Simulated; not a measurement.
**Ba2C: from a guess to a relaxed structure**

Where does this trial cell of Ba2C go when cell and atoms are let free?

Program: an electronic-structure code. Level of theory: DFT PBE, scalar-relativistic, plane waves, PAW. These are calculated values, not measurements.

### Step 1. The system as given

It takes space group P-3m1 (No. 164, trigonal). Conventional cell: a = 4.089 Å, b = 4.089 Å, c = 7.022 Å, α = 90.00°, β = 90.00°, γ = 120.00°. Ba (site symmetry 3m) is surrounded by 3 C at 2.90 Å. C (site symmetry -3m) is surrounded by 6 Ba at 2.90 Å.

As a file:

```xyz
3
Lattice="4.0890 0.0000 0.0000 -2.0445 3.5412 0.0000 0.0000 0.0000 7.0222" Properties=species:S:1:pos:R:3 pbc="T T T"
Ba    0.0000    2.3608    5.1953
Ba    2.0445    1.1804    1.8268
C     0.0000    0.0000    3.5111
```

A structure generator made this guess: close-packed metal layers stacked AB|A, with sites between them filled layer by layer (P-3m1, No. 164). The dimensions are guesses.

### Step 2. Probe: one point on a coarse mesh

Contents of input.yaml:

```yaml
crystal:
  lattice:
    - [4.089, 0.0, 0.0]
    - [-2.0445, 3.54117788, 0.0]
    - [0.0, 0.0, 7.02215174]
  atoms:
    - { symbol: Ba, position: [0.33333333, 0.66666667, 0.73984792] }
    - { symbol: Ba, position: [0.66666667, 0.33333333, 0.26015208] }
    - { symbol: C, position: [0.0, 0.0, 0.5] }
basis:
  ecutwfc: 420
kpoints:
  mp_grid: { grid: [6, 6, 4] }
hamiltonian:
  xc: pbe
scf:
  occupations: { method: gaussian, width: 0.1 }
  lower_state_search: "off"
output:
  forces: true
  stress: true
  eigenvalues: true
```

Run with:

```
dft run input.yaml --threads 1 --pin off --max-ram 2048MiB --backend cpu --events-out ev --progress --plain --runs-dir out
```

The program printed (excerpt; [...] marks lines left out):

```text
Warning: RAYON_NUM_THREADS=1 ignored (pool sized by the plan → 1); use --threads N
[...]
Pseudopotentials: kind: paw
Pseudopotential: Ba, paw, valence charge 10, recommended cutoff 420 eV (normal), Ba.paw
Pseudopotential: C, paw, valence charge 4, recommended cutoff 420 eV (normal), C.paw
Functional definition: PBE
[...]
Crystal: 3 atoms, lattice volume = 101.680 Å³
Basis set: ecut = 420 eV, 1979 PW (Γ), exchange–correlation on 60×60×96 points (8 copies of the dense FFT grid, shifted against one another)
Bands: 16, of which v1, the nominal top of the filled ones, is band 12 counted from 1 (11 counted from 0)
Symmetry: 12 space group operations
Space group: P-3m1 (ITA 164), of the structure as read, at distance tolerance 4.7e-5 Å
k-points: 24 of 144
[...]
SCF iter   1: F=—  HF=-12148.081489 eV  |F-HF|=—  |Δ(HF+E_count)|=         —  Δρ=6.72e-3  dr2=2.38e-1  ethr=1.77e-3  ⟨swp⟩=6.8  Hψ=2425  notcnv=0
[...]
SCF iter   7: F=-12148.062914 eV  HF=-12148.062914 eV  |F-HF|=9.97e-9  |Δ(HF+E_count)|=   1.13e-7  Δρ=3.04e-6  dr2=1.98e-8  ethr=4.17e-10  ⟨swp⟩=3.7  Hψ=1874  notcnv=0
[...]
SCF converged after 7 iterations
Free energy (F): -12148.062914 eV
[...]
E sigma→0 (E₀):  -12148.054765 eV
Entropy (-TS):   -0.016299 eV (-5.433 meV/atom)
Fermi energy:    7.848907 eV
[...]
--- Forces (eV/Å), atoms counted from 1 ---
  atom   1  Ba    -0.00000000     0.00000000    -1.32743504
  atom   2  Ba     0.00000000    -0.00000000     1.32743504
  atom   3  C     -0.00000000    -0.00000000     0.00000000
[...]
--- Stress (GPa, compression-positive) ---
       -0.207996       0.000000       0.000000
        0.000000      -0.207996      -0.000000
        0.000000      -0.000000      -2.881046
  P = ⅓ Tr σ = -1.0990 GPa (-10.990 kbar)
--- Band table (eV; the first three rows and the last of 24) ---
  k-point 0: bands = ["-19.8386", "-19.7456", "-5.7194", "-4.7079", "-4.7079", "-4.6819", "-4.6290", "-4.6290", "0.3504", "6.2502", "6.8944", "7.7255", "7.7255", "10.1105", "10.4124", "10.9584"]
[...]
```

Run time: 3.4 s. Hardware: 1 thread of AMD EPYC 7R43 (Zen 3), shared host; peak memory 0.41 GiB.

Read-out: pressure -1.1 GPa, largest force 1.33 eV/Å, gap on this mesh none (metal). A cheap, loose relaxation comes first.

### Step 3. A loose first relaxation

input.yaml: that of step 2 with these lines changed.

```diff
@@ -22 +22,6 @@
   eigenvalues: true
+relax:
+  adjacent_minimum: "off"
+  f_tol: 0.04
+  max_steps: 70
+  cell: { stress_tol: 0.4 }
```

Run with:

```
dft run input.yaml --threads 1 --pin off --max-ram 2048MiB --backend cpu --events-out ev --progress --plain --runs-dir out
```

The program printed:

```text
Warning: RAYON_NUM_THREADS=1 ignored (pool sized by the plan → 1); use --threads N
Engine: dft, x86_64-unknown-linux-gnu
[... 4 set-up lines as earlier in the session ...]
  parameter kappa = 0.804
  parameter beta = 0.06672455060314922
  exchange = pbe_x(kappa = kappa, mu = beta*pi^2/3)
  correlation = pbe_c(beta = beta)
Crystal: 3 atoms, lattice volume = 101.680 Å³
Basis set: ecut = 420 eV, 1979 PW (Γ), exchange–correlation on 60×60×96 points (8 copies of the dense FFT grid, shifted against one another)
Bands: 16, of which v1, the nominal top of the filled ones, is band 12 counted from 1 (11 counted from 0)
[... 2 set-up lines as earlier in the session ...]
k-points: 24 of 144
Non-local potential: Ba, projectors of the file, l = 0: 3, l = 1: 2, l = 2: 2, l = 3: 2
Non-local potential: C, projectors of the file, l = 0: 2, l = 1: 2, l = 2: 1
PAW form: soft (Blöchl's): semilocal exchange-correlation on the pseudo side does not see the compensation charge
PAW one-centre angular grid: Ba, 194 points (default); XC on 64 Gauss nodes
PAW one-centre angular grid: C, 110 points (default); XC on 64 Gauss nodes
Initial density: superposition of atomic densities (neutral atoms: chi_scale 0, normalization atom), corrected by the library's trained network
Initial wavefunctions: pseudopotential atomic-orbital guess
Functional: x = pbe(κ = 0.804, μ = 0.2195149727645171), c = pbe(β = 0.06672455060314922)
SCF iter   1: F=—  HF=-12148.081489 eV  |F-HF|=—  |Δ(HF+E_count)|=         —  Δρ=6.72e-3  dr2=2.38e-1  ethr=1.77e-3  ⟨swp⟩=6.8  Hψ=2425  notcnv=0
preconditioner: auto → Kerker (q_TF=auto, 2.145 Å⁻¹)  [metal: Δε(μ)=0.101 eV  Ē_g=10.224 eV  σ=0.100 eV  W_gap=0.50  n_scr=22 (ndim 8)  ℏωp=16.5 eV  f_vac=0.000  D(μ)=2.82/eV (n_scr^D=22)]
SCF iter   2: F=—  HF=-12148.064523 eV  |F-HF|=—  |Δ(HF+E_count)|=   1.70e-2  Δρ=2.05e-3  dr2=2.16e-2  ethr=9.92e-4  ⟨swp⟩=1.2  Hψ=581  notcnv=0
preconditioner: auto → Resta (q_TF=auto, 2.145 Å⁻¹)  ε∞=3.6  [insulator: Δε(μ)=0.130 eV  Ē_g=10.189 eV  σ=0.100 eV  W_gap=0.51  n_scr=22 (ndim 8)  ℏωp=16.5 eV  f_vac=0.000  D(μ)=3.14/eV (n_scr^D=22)  ε∞_Penn≈3.6]
SCF iter   3: F=—  HF=-12148.062844 eV  |F-HF|=—  |Δ(HF+E_count)|=   1.68e-3  Δρ=6.96e-4  dr2=1.11e-3  ethr=9.02e-5  ⟨swp⟩=1.0  Hψ=384  notcnv=0
SCF iter   4: F=—  HF=-12148.062924 eV  |F-HF|=—  |Δ(HF+E_count)|=   7.99e-5  Δρ=2.00e-4  dr2=2.07e-4  ethr=4.64e-6  ⟨swp⟩=2.8  Hψ=621  notcnv=0
SCF iter   5: F=—  HF=-12148.062904 eV  |F-HF|=—  |Δ(HF+E_count)|=   2.06e-5  Δρ=7.58e-5  dr2=1.15e-5  ethr=8.63e-7  ⟨swp⟩=1.9  Hψ=567  notcnv=0
SCF iter   6: F=—  HF=-12148.062914 eV  |F-HF|=—  |Δ(HF+E_count)|=   1.07e-5  Δρ=1.95e-5  dr2=1.53e-6  ethr=4.79e-8  ⟨swp⟩=2.2  Hψ=611  notcnv=0
SCF iter   7: F=-12148.062914 eV  HF=-12148.062914 eV  |F-HF|=9.95e-9  |Δ(HF+E_count)|=   1.13e-7  Δρ=3.04e-6  dr2=1.98e-8  ethr=4.17e-10  ⟨swp⟩=3.7  Hψ=1893  notcnv=0
SCF 1 converged in 7 iterations: F = -12148.062914 eV  dr2 = 1.98e-8
relax step   1: F+E_penalty+E_count = -12148.06291410 eV  Δ(F+E_penalty+E_count) = +0.000e0 eV  max|allowed force component| = 1.327e0 eV/Å  Δτ_max = 0.0000 Å  P = -1.099 GPa  Ω = 101.680 Å³  (7 SCF iters, dr2 threshold 1.00e-7 eV, accepted)
Crystal: 3 atoms, lattice volume = 101.390 Å³
Basis set: ecut = 420 eV, 1991 PW (Γ), exchange–correlation on 60×60×96 points (8 copies of the dense FFT grid, shifted against one another)
Initial density: handed on by an earlier stage of this run
Initial wavefunctions: those handed on with the density
SCF iter   1: F=—  HF=-12148.757593 eV  |F-HF|=—  |Δ(HF+E_count)|=         —  Δρ=2.95e-2  dr2=3.50e0  ethr=3.10e-3  ⟨swp⟩=7.5  Hψ=2346  notcnv=0
preconditioner: auto → Resta (q_TF=auto, 2.146 Å⁻¹)  ε∞=3.4  [insulator: Δε(μ)=0.246 eV  Ē_g=10.602 eV  σ=0.100 eV  W_gap=0.86  n_scr=22 (ndim 8)  ℏωp=16.5 eV  f_vac=0.000  D(μ)=0.41/eV (n_scr^D=0)  ε∞_Penn≈3.4]
SCF iter   2: F=—  HF=-12148.638972 eV  |F-HF|=—  |Δ(HF+E_count)|=   1.19e-1  Δρ=3.34e-2  dr2=3.26e0  ethr=3.10e-3  ⟨swp⟩=3.1  Hψ=869  notcnv=0
preconditioner: auto → Kerker (q_TF=auto, 2.146 Å⁻¹)  [metal: Δε(μ)=0.048 eV  Ē_g=10.170 eV  σ=0.100 eV  W_gap=0.26  n_scr=22 (ndim 8)  ℏωp=16.5 eV  f_vac=0.000  D(μ)=3.79/eV (n_scr^D=34)]
SCF iter   3: F=—  HF=-12148.321375 eV  |F-HF|=—  |Δ(HF+E_count)|=   3.18e-1  Δρ=5.30e-3  dr2=1.29e-1  ethr=3.10e-3  ⟨swp⟩=2.8  Hψ=628  notcnv=0
SCF iter   4: F=—  HF=-12148.319932 eV  |F-HF|=—  |Δ(HF+E_count)|=   1.44e-3  Δρ=6.37e-3  dr2=2.24e-1  ethr=5.36e-4  ⟨swp⟩=3.5  Hψ=805  notcnv=0
SCF iter   5: F=—  HF=-12148.306279 eV  |F-HF|=—  |Δ(HF+E_count)|=   1.37e-2  Δρ=3.53e-3  dr2=7.24e-2  ethr=5.36e-4  ⟨swp⟩=1.0  Hψ=392  notcnv=0
SCF iter   6: F=—  HF=-12148.300698 eV  |F-HF|=—  |Δ(HF+E_count)|=   5.58e-3  Δρ=1.17e-3  dr2=8.31e-3  ethr=3.02e-4  ⟨swp⟩=1.0  Hψ=400  notcnv=0
SCF iter   7: F=—  HF=-12148.300066 eV  |F-HF|=—  |Δ(HF+E_count)|=   6.31e-4  Δρ=3.24e-4  dr2=6.43e-4  ethr=3.46e-5  ⟨swp⟩=1.0  Hψ=384  notcnv=0
SCF iter   8: F=—  HF=-12148.300031 eV  |F-HF|=—  |Δ(HF+E_count)|=   3.51e-5  Δρ=1.14e-4  dr2=7.94e-5  ethr=2.68e-6  ⟨swp⟩=1.0  Hψ=385  notcnv=0
SCF iter   9: F=—  HF=-12148.300036 eV  |F-HF|=—  |Δ(HF+E_count)|=   4.47e-6  Δρ=3.50e-5  dr2=7.84e-6  ethr=3.31e-7  ⟨swp⟩=1.0  Hψ=386  notcnv=0
SCF iter  10: F=-12148.300035 eV  HF=-12148.300035 eV  |F-HF|=2.76e-9  |Δ(HF+E_count)|=   3.23e-7  Δρ=2.62e-6  dr2=1.42e-8  ethr=1.25e-9  ⟨swp⟩=5.3  Hψ=2322  notcnv=0
SCF 2 converged in 10 iterations: F = -12148.300035 eV  dr2 = 1.42e-8
relax step   2: F+E_penalty+E_count = -12148.30003540 eV  Δ(F+E_penalty+E_count) = -2.371e-1 eV  max|allowed force component| = 1.746e-1 eV/Å  Δτ_max = 0.1950 Å  P = +1.737 GPa  Ω = 101.390 Å³  energy of the carried Pulay correction = +8.849e-5 eV  (10 SCF iters, dr2 threshold 3.00e-7 eV, accepted)
Crystal: 3 atoms, lattice volume = 106.584 Å³
Basis set: ecut = 420 eV, 2029 PW (Γ), exchange–correlation on 60×60×96 points (8 copies of the dense FFT grid, shifted against one another)
iter 1 solved again at ethr=7.96e-4 eV; its pass at ethr=3.10e-3 eV (dr2=1.91e-1 eV) is discarded
SCF iter   1: F=—  HF=-12148.351515 eV  |F-HF|=—  |Δ(HF+E_count)|=         —  Δρ=6.88e-3  dr2=1.92e-1  ethr=7.96e-4  ⟨swp⟩=1.0  Hψ=2812  notcnv=0
preconditioner: auto → Kerker (q_TF=auto, 2.128 Å⁻¹)  [metal: Δε(μ)=0.018 eV  Ē_g=10.230 eV  σ=0.100 eV  W_gap=0.10  n_scr=22 (ndim 8)  ℏωp=16.1 eV  f_vac=0.000  D(μ)=4.41/eV (n_scr^D=36)]
SCF iter   2: F=—  HF=-12148.339490 eV  |F-HF|=—  |Δ(HF+E_count)|=   1.20e-2  Δρ=3.78e-3  dr2=2.52e-2  ethr=7.96e-4  ⟨swp⟩=2.0  Hψ=509  notcnv=0
SCF iter   3: F=—  HF=-12148.337037 eV  |F-HF|=—  |Δ(HF+E_count)|=   2.45e-3  Δρ=1.19e-3  dr2=2.90e-3  ethr=1.05e-4  ⟨swp⟩=2.0  Hψ=461  notcnv=0
SCF iter   4: F=—  HF=-12148.337368 eV  |F-HF|=—  |Δ(HF+E_count)|=   3.31e-4  Δρ=2.87e-4  dr2=2.67e-4  ethr=1.21e-5  ⟨swp⟩=2.6  Hψ=660  notcnv=0
SCF iter   5: F=—  HF=-12148.337364 eV  |F-HF|=—  |Δ(HF+E_count)|=   4.48e-6  Δρ=8.94e-5  dr2=2.22e-5  ethr=1.11e-6  ⟨swp⟩=2.0  Hψ=516  notcnv=0
SCF iter   6: F=—  HF=-12148.337363 eV  |F-HF|=—  |Δ(HF+E_count)|=   9.89e-7  Δρ=3.34e-5  dr2=1.32e-6  ethr=9.24e-8  ⟨swp⟩=2.2  Hψ=601  notcnv=0
SCF iter   7: F=-12148.337363 eV  HF=-12148.337363 eV  |F-HF|=9.12e-9  |Δ(HF+E_count)|=   2.42e-7  Δρ=8.57e-6  dr2=1.79e-7  ethr=1.25e-9  ⟨swp⟩=7.2  Hψ=2228  notcnv=0
SCF 3 converged in 7 iterations: F = -12148.337363 eV  dr2 = 1.79e-7
relax step   3: F+E_penalty+E_count = -12148.33736299 eV  Δ(F+E_penalty+E_count) = -3.733e-2 eV  max|allowed force component| = 7.042e-2 eV/Å  Δτ_max = 0.0184 Å  P = +0.486 GPa  Ω = 106.584 Å³  energy of the carried Pulay correction = -1.459e-3 eV  (7 SCF iters, dr2 threshold 3.00e-7 eV, accepted)
Crystal: 3 atoms, lattice volume = 111.637 Å³
Basis set: ecut = 420 eV, 2131 PW (Γ), exchange–correlation on 60×60×96 points (8 copies of the dense FFT grid, shifted against one another)
iter 1 solved again at ethr=5.38e-5 eV; its pass at ethr=3.10e-3 eV (dr2=1.29e-2 eV) is discarded
SCF iter   1: F=—  HF=-12148.348891 eV  |F-HF|=—  |Δ(HF+E_count)|=         —  Δρ=2.94e-3  dr2=1.34e-2  ethr=5.38e-5  ⟨swp⟩=1.6  Hψ=3197  notcnv=0
preconditioner: auto → Kerker (q_TF=auto, 2.112 Å⁻¹)  [metal: Δε(μ)=0.013 eV  Ē_g=10.292 eV  σ=0.100 eV  W_gap=0.07  n_scr=22 (ndim 8)  ℏωp=15.7 eV  f_vac=0.000  D(μ)=4.08/eV (n_scr^D=36)]
SCF iter   2: F=—  HF=-12148.349114 eV  |F-HF|=—  |Δ(HF+E_count)|=   2.23e-4  Δρ=1.87e-3  dr2=4.34e-3  ethr=5.38e-5  ⟨swp⟩=1.0  Hψ=384  notcnv=0
SCF iter   3: F=—  HF=-12148.350056 eV  |F-HF|=—  |Δ(HF+E_count)|=   9.43e-4  Δρ=1.04e-3  dr2=2.08e-3  ethr=1.81e-5  ⟨swp⟩=3.0  Hψ=680  notcnv=0
SCF iter   4: F=—  HF=-12148.350316 eV  |F-HF|=—  |Δ(HF+E_count)|=   2.60e-4  Δρ=4.17e-4  dr2=9.76e-4  ethr=8.65e-6  ⟨swp⟩=2.0  Hψ=458  notcnv=0
SCF iter   5: F=—  HF=-12148.350360 eV  |F-HF|=—  |Δ(HF+E_count)|=   4.33e-5  Δρ=2.18e-4  dr2=2.42e-4  ethr=4.07e-6  ⟨swp⟩=1.0  Hψ=384  notcnv=0
SCF iter   6: F=—  HF=-12148.350364 eV  |F-HF|=—  |Δ(HF+E_count)|=   4.06e-6  Δρ=6.07e-5  dr2=1.54e-5  ethr=1.01e-6  ⟨swp⟩=1.2  Hψ=388  notcnv=0
SCF iter   7: F=-12148.350362 eV  HF=-12148.350362 eV  |F-HF|=2.42e-8  |Δ(HF+E_count)|=   1.28e-6  Δρ=9.58e-6  dr2=2.68e-7  ethr=1.25e-9  ⟨swp⟩=6.3  Hψ=2588  notcnv=0
SCF 4 converged in 7 iterations: F = -12148.350362 eV  dr2 = 2.68e-7
relax step   4: F+E_penalty+E_count = -12148.35036241 eV  Δ(F+E_penalty+E_count) = -1.300e-2 eV  max|allowed force component| = 2.647e-2 eV/Å  Δτ_max = 0.0545 Å  P = +0.086 GPa  Ω = 111.637 Å³  energy of the carried Pulay correction = -2.893e-3 eV  (7 SCF iters, dr2 threshold 3.00e-7 eV, accepted)
Basis set: ecut = 420 eV, 2131 PW (Γ), exchange–correlation on 60×60×100 points (8 copies of the dense FFT grid, shifted against one another)
Initial wavefunctions: pseudopotential atomic-orbital guess (no wavefunctions were taken with the density)
iter 1 solved again at ethr=3.22e-6 eV; its pass at ethr=3.10e-3 eV (dr2=7.73e-4 eV) is discarded
SCF iter   1: F=—  HF=-12148.355133 eV  |F-HF|=—  |Δ(HF+E_count)|=         —  Δρ=2.15e-4  dr2=2.42e-5  ethr=3.22e-6  ⟨swp⟩=2.2  Hψ=3250  notcnv=0
preconditioner: auto → Kerker (q_TF=auto, 2.112 Å⁻¹)  [metal: Δε(μ)=0.013 eV  Ē_g=10.259 eV  σ=0.100 eV  W_gap=0.08  n_scr=22 (ndim 8)  ℏωp=15.7 eV  f_vac=0.000  D(μ)=4.31/eV (n_scr^D=36)]
SCF iter   2: F=—  HF=-12148.355167 eV  |F-HF|=—  |Δ(HF+E_count)|=   3.41e-5  Δρ=1.12e-4  dr2=1.17e-5  ethr=1.01e-7  ⟨swp⟩=2.0  Hψ=485  notcnv=0
SCF iter   3: F=—  HF=-12148.355174 eV  |F-HF|=—  |Δ(HF+E_count)|=   6.32e-6  Δρ=7.06e-5  dr2=8.48e-7  ethr=4.89e-8  ⟨swp⟩=1.9  Hψ=425  notcnv=0
SCF iter   4: F=—  HF=-12148.355178 eV  |F-HF|=—  |Δ(HF+E_count)|=   3.99e-6  Δρ=4.57e-6  dr2=3.92e-8  ethr=3.53e-9  ⟨swp⟩=2.2  Hψ=654  notcnv=0
SCF iter   5: F=—  HF=-12148.355178 eV  |F-HF|=—  |Δ(HF+E_count)|=   1.38e-8  Δρ=1.58e-6  dr2=6.95e-9  ethr=1.63e-10  ⟨swp⟩=2.1  Hψ=500  notcnv=0
SCF iter   6: F=—  HF=-12148.355178 eV  |F-HF|=—  |Δ(HF+E_count)|=   3.73e-9  Δρ=8.16e-7  dr2=3.39e-9  ethr=8.00e-12  ⟨swp⟩=5.0  Hψ=1566  notcnv=0
SCF iter   7: F=-12148.355178 eV  HF=-12148.355178 eV  |F-HF|=2.22e-10  |Δ(HF+E_count)|=  1.18e-10  Δρ=2.53e-7  dr2=2.77e-10  ethr=8.00e-12  ⟨swp⟩=4.0  Hψ=1184  notcnv=0
SCF 5 converged in 7 iterations: F = -12148.355178 eV  dr2 = 2.77e-10
relax step   5: F+E_penalty+E_count = -12148.35517777 eV  Δ(F+E_penalty+E_count) = -4.815e-3 eV  max|allowed force component| = 2.669e-2 eV/Å  Δτ_max = 0.0000 Å  P = +0.141 GPa  Ω = 111.637 Å³  stress off target by 1.54e-1 GPa  SCF on the basis re-selected at this cell (its energy is not comparable with the rows above)  (7 SCF iters)
basis re-selected at this cell: Δ(F+E_penalty+E_count) = -4.815e-3 eV, ΔP = +0.055 GPa vs the last step (what re-selecting the basis moved, of the pressure what is left beyond the Pulay correction that the steps carried, after the strain that the cell walked since its last selection, with what the two solves' SCF thresholds leave and, on support functions, any second-order correction that the steps lacked; it is no measure of the basis error at this ecutwfc). The dense FFT grid was sized anew with the basis: this SCF ran on 30×30×50 points, the steps before it on 30×30×48, so part of this shift can come from that change (see relax.cell in the input reference). This SCF's stress stands 1.54e-1 GPa from its target on what of the cell is left free (relax.cell.stress_tol is 4.00e-1 GPa) and its largest allowed force component is 2.67e-2 eV/Å (relax.f_tol is 4.00e-2 eV/Å): within both
SCF converged after 7 iterations
Free energy (F): -12148.355178 eV
Harris-Foulkes:  -12148.355178 eV  (|F-HF|=2.22e-10)
Internal energy: -12148.333603 eV  (E = F + TS)
E sigma→0 (E₀):  -12148.344390 eV
Entropy (-TS):   -0.021575 eV (-7.192 meV/atom)
Fermi energy:    6.841099 eV
--- Per-component energies (eV) ---
  E_band       = -115.936037
  E_kinetic    = 421.049448
  E_local      = -1011.242070  (includes V_loc(G=0)·N_el)
  E_nonlocal   = 142.140630
  E_hartree    = 369.315998
  E_xc         = -383.045184
  E_vxc        = -329.447055  (∫ρ·V_xc dr)
  E_paw        = -10550.185988  (= ΣΔE_a)
  E_vpaw       = -77.069366  (= ΣTr[D̂ρ^β])
  E_aug_tail   = 0.000001  (compensation charges beyond the density's cutoff)
  E_ewald      = -1136.366438
  E_smearing   = -0.021575  (= −TS)
  E_closure    = 0.000000  (closes the sum)
  Σ components = -12148.355178   (vs F -12148.355178, Δ=0.00e0)
--- Forces (eV/Å), atoms counted from 1 ---
  atom   1  Ba    -0.00000000     0.00000000    -0.02669469
  atom   2  Ba    -0.00000000     0.00000000     0.02669469
  atom   3  C     -0.00000000     0.00000000     0.00000000
  max |Σ_I F_I| component: 4.63e-18 eV/Å
--- Stress (GPa, compression-positive) ---
        0.153847       0.000000      -0.000000
        0.000000       0.153847      -0.000000
       -0.000000      -0.000000       0.116256
  P = ⅓ Tr σ = 0.1413 GPa (1.413 kbar)
--- Band table (eV; the first three rows and the last of 24) ---
  k-point 0: bands = ["-20.6369", "-20.5065", "-6.5679", "-5.5619", "-5.5619", "-5.5054", "-5.4501", "-5.4501", "-0.4718", "5.2152", "5.9257", "6.3803", "6.3803", "9.3901", "9.9115", "9.9115"]
  k-point 1: bands = ["-20.6347", "-20.5088", "-6.5289", "-5.5612", "-5.5592", "-5.5592", "-5.4528", "-5.4528", "-0.4418", "5.0515", "6.2951", "6.3710", "6.3710", "8.7733", "9.8189", "9.8189"]
  k-point 2: bands = ["-20.6324", "-20.5113", "-6.4853", "-5.6214", "-5.5564", "-5.5564", "-5.4557", "-5.4557", "-0.4119", "4.9444", "6.3618", "6.3618", "6.7175", "8.1880", "9.7409", "9.7409"]
  k-point 23: bands = ["-20.4877", "-20.4877", "-6.4436", "-6.2349", "-6.2349", "-5.9125", "-5.6086", "-5.6086", "-0.2809", "6.2774", "6.2774", "6.8298", "8.2540", "8.7196", "8.7196", "9.3660"]
--- Relaxed structure (4 steps of the walk, 4 accepted, 1 SCFs on fresh bases) ---
  F+E_penalty+E_count = -12148.35517777 eV   max|allowed force component| = 2.669e-2 eV/Å   (the final SCF, on the basis selected at the relaxed cell)
  cell:  # Å, volume = 111.6371 Å³
    - [4.157823102279637, -1.0629670233472837e-32, 3.5732909608432296e-17]
    - [-2.0789115511398184, 3.60078043101599, -1.7866454804216142e-17]
    - [6.136510473050643e-17, 1.0817554926476443e-32, 7.456687670231904]
  atoms:
    - { symbol: Ba, position: [0.3333333333333333, 0.6666666666666666, 0.7017033584439756] }
    - { symbol: Ba, position: [0.6666666666666666, 0.3333333333333333, 0.2982966415560244] }
    - { symbol: C, position: [0.0, 7.251560585088717e-35, 0.49999999999999994] }
```

Run time: 20 s. Hardware: 1 thread of AMD EPYC 7R43 (Zen 3), shared host; peak memory 0.44 GiB.

The steps of the relaxation:

```csv
step,E - E(step 1) (eV/cell),largest force component (eV/Å),pressure (GPa),volume (Å³)
1,0.0000,1.3274,-1.10,101.68
2,-0.2371,0.1746,1.74,101.39
3,-0.2744,0.0704,0.49,106.58
4,-0.2874,0.0265,0.09,111.64
5,-0.2923,0.0267,0.14,111.64
```

Step 1 is the start. Step 5 repeats the geometry before it on a plane-wave basis chosen anew for that cell, so its energy need not be comparable with the rows above.

|  | before | after | change |
| --- | --- | --- | --- |
| a (Å) | 4.089 | 4.158 | +1.7 % |
| b (Å) | 4.089 | 4.158 | +1.7 % |
| c (Å) | 7.022 | 7.457 | +6.2 % |
| volume (Å³/atom) | 33.89 | 37.21 | +9.8 % |
| shortest distance (Å) | 2.900 | 2.833 | -2.3 % |
| space group (0.01 Å) | P-3m1 | P-3m1 | same |

The run keeps the 12 symmetry operations of the start, so it could not have lowered the symmetry.

[end of part 1 of 2]
